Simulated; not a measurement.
# C₂H₅BO₂: geometry optimisation

Aim: relax C₂H₅BO₂ at this level.

Computed with an electronic-structure code. Level: RKS PBE-D4/def2-SVPD.

## Step 1: The system as given

SMILES `COC1BO1`, 10 atoms, charge 0, spin multiplicity 1.

Atoms are counted from 1 here; the program's logs count them from 0.

Bond lengths: C1–O2 1.432 Å, C1–H6 1.111 Å, C1–H7 1.109 Å, C1–H8 1.104 Å, O2–C3 1.358 Å, C3–B4 1.530 Å, C3–O5 1.580 Å, C3–H9 1.107 Å, B4–O5 1.339 Å, B4–H10 1.200 Å. Angles: O2–C1–H6 110.5°, O2–C1–H7 110.5°, O2–C1–H8 106.9°, H6–C1–H7 109.4°, H6–C1–H8 109.6°, H7–C1–H8 109.8°, C1–O2–C3 115.1°, O2–C3–B4 120.9°, O2–C3–O5 114.8°, O2–C3–H9 115.0°, B4–C3–O5 51.0°, B4–C3–H9 124.0°, O5–C3–H9 107.6°, C3–B4–O5 66.4°, C3–B4–H10 156.6°, O5–B4–H10 137.0°, C3–O5–B4 62.6°.

Geometry (Å):

```xyz
10
C2H5BO2
C    -1.1771   -0.9631    0.5353
O     0.2275   -0.7188    0.4007
C     0.5649    0.5658    0.1158
B     1.7151    0.8816   -0.8425
O     0.5070    0.9411   -1.4180
H    -1.6331   -0.2369    1.2419
H    -1.6816   -0.8847   -0.4488
H    -1.2891   -1.9865    0.9327
H    -0.0077    1.3332    0.6708
H     2.8571    1.0171   -1.1850
```

## Step 2: Relaxation

Contents of input.yaml:

```yaml
crystal:
  periodic: [false, false, false]
  atoms:
    - { symbol: C, position_ang: [-1.177113, -0.963051, 0.535319] }
    - { symbol: O, position_ang: [0.227495, -0.718793, 0.400717] }
    - { symbol: C, position_ang: [0.56489, 0.56577, 0.115841] }
    - { symbol: B, position_ang: [1.715053, 0.881641, -0.842532] }
    - { symbol: O, position_ang: [0.50703, 0.94109, -1.417996] }
    - { symbol: H, position_ang: [-1.633135, -0.236933, 1.241929] }
    - { symbol: H, position_ang: [-1.681615, -0.884663, -0.448764] }
    - { symbol: H, position_ang: [-1.289068, -1.986517, 0.93271] }
    - { symbol: H, position_ang: [-0.007669, 1.333194, 0.670774] }
    - { symbol: H, position_ang: [2.857132, 1.017062, -1.184997] }
basis:
  gaussian: { orbitals: def2-SVPD }
hamiltonian:
  xc: pbe
  dispersion: d4
output:
  forces: true
relax:
  f_tol: 0.003
  max_steps: 120
```

On the command line:

```console
> dft run input.yaml --threads 1 --pin off --max-ram 2560MiB --backend cpu --events-out ev --progress --plain --runs-dir out
```

Log, shortened:

```text
Warning: RAYON_NUM_THREADS=1 ignored (pool sized by the plan → 1); use --threads N
[...]
Functional definition: PBE
[...]
1187 factors; their error is unknown
[...]
mean field -6912.15451593 eV, -254.0169932340 hartree, gradient 2.5e-5 eV, S^2 0.000000; 0 other end points of the search recorded, 0 dependent functions left out
[...]
reference -6912.15456313 eV, -254.0169949684 hartree; 19, 19 occupied and 127, 127 virtual orbitals, 1187 factors
relax step   1: F+E_penalty+E_count = -6912.30916452 eV  Δ(F+E_penalty+E_count) = +0.000e0 eV  max|allowed force component| = 2.732e-2 eV/Å  Δτ_max = 0.0000 Å  (31 SCF iters, accepted)
[...]
relax step   4: F+E_penalty+E_count = -6912.30902545 eV  Δ(F+E_penalty+E_count) = +1.741e-4 eV  max|allowed force component| = 7.042e-2 eV/Å  Δτ_max = 0.0029 Å  (33 SCF iters, rejected (line search))
[...]
relax step   5: F+E_penalty+E_count = -6912.30920338 eV  Δ(F+E_penalty+E_count) = -3.821e-6 eV  max|allowed force component| = 1.442e-3 eV/Å  Δτ_max = 0.0014 Å  (25 SCF iters, accepted)
1187 factors; their error is unknown
[...]
mean field -6912.15460987 eV, -254.0169966860 hartree, gradient 1.0e-5 eV, S^2 0.000000; 1 other end points of the search recorded, 0 dependent functions left out
[...]
reference -6912.15465706 eV, -254.0169984202 hartree; 19, 19 occupied and 127, 127 virtual orbitals, 1187 factors
Total energy: -6912.30925057 eV, -254.0226796269 hartree
Atom 0 at    -1.177920    -0.963045     0.536916 Å, force    -0.000043     0.000575    -0.000280 eV/Å
Atom 1 at     0.226714    -0.719316     0.399676 Å, force     0.000661     0.001150    -0.000312 eV/Å
Atom 2 at     0.564044     0.564766     0.113168 Å, force    -0.000750    -0.000932     0.000505 eV/Å
Atom 3 at     1.716064     0.881862    -0.842444 Å, force     0.001103    -0.000164    -0.001442 eV/Å
Atom 4 at     0.510206     0.939519    -1.421687 Å, force    -0.000360    -0.000228     0.000882 eV/Å
Atom 5 at    -1.631293    -0.239719     1.247937 Å, force     0.000131    -0.000237     0.000297 eV/Å
Atom 6 at    -1.684973    -0.880460    -0.445545 Å, force     0.000101     0.000265     0.000350 eV/Å
Atom 7 at    -1.289375    -1.987935     0.930616 Å, force     0.000070    -0.000176    -0.000279 eV/Å
Atom 8 at    -0.010006     1.332912     0.665642 Å, force    -0.000458    -0.000119    -0.000541 eV/Å
Atom 9 at     2.859539     1.020215    -1.181277 Å, force    -0.000455    -0.000135     0.000820 eV/Å
Dipole moment:    -0.199673     0.002650     0.275404 e Å
```

It took 29 s on 1 thread of Arm Neoverse V1, shared host; peak memory 0.16 GiB.

Energy and force along the way:

```tsv
step	energy from step 1 (eV)	largest force component (eV/Å)
1	0.0000	0.0273
2	0.0000	0.0109
3	0.0000	0.0055
4	0.0001	0.0704
5	0.0000	0.0014
```

Bond lengths before and after, largest changes first:

```tsv
bond	before (Å)	after (Å)	change (Å)
C3–O5	1.580	1.581	+0.001
B4–H10	1.200	1.201	+0.001
B4–O5	1.339	1.339	-0.000
C1–O2	1.432	1.432	+0.000
O2–C3	1.358	1.358	-0.000
C1–H6	1.111	1.111	-0.000
C3–B4	1.530	1.530	-0.000
C1–H8	1.104	1.104	-0.000
```

## Step 3: Summary of results

| quantity | value |
| --- | --- |
| energy gained | 0.0000 eV |
| root mean square move | 0.004 Å |
| dipole moment | 1.63 D |

Bond lengths: C1–O2 1.432 Å, C1–H6 1.111 Å, C1–H7 1.109 Å, C1–H8 1.104 Å, O2–C3 1.358 Å, C3–B4 1.530 Å, C3–O5 1.581 Å, C3–H9 1.107 Å, B4–O5 1.339 Å, B4–H10 1.201 Å. Angles: O2–C1–H6 110.5°, O2–C1–H7 110.5°, O2–C1–H8 106.9°, H6–C1–H7 109.4°, H6–C1–H8 109.6°, H7–C1–H8 109.8°, C1–O2–C3 115.1°, O2–C3–B4 121.0°, O2–C3–O5 114.9°, O2–C3–H9 115.0°, B4–C3–O5 51.0°, B4–C3–H9 124.0°, O5–C3–H9 107.6°, C3–B4–O5 66.5°, C3–B4–H10 156.5°, O5–B4–H10 136.9°, C3–O5–B4 62.6°. No frequencies were computed here.
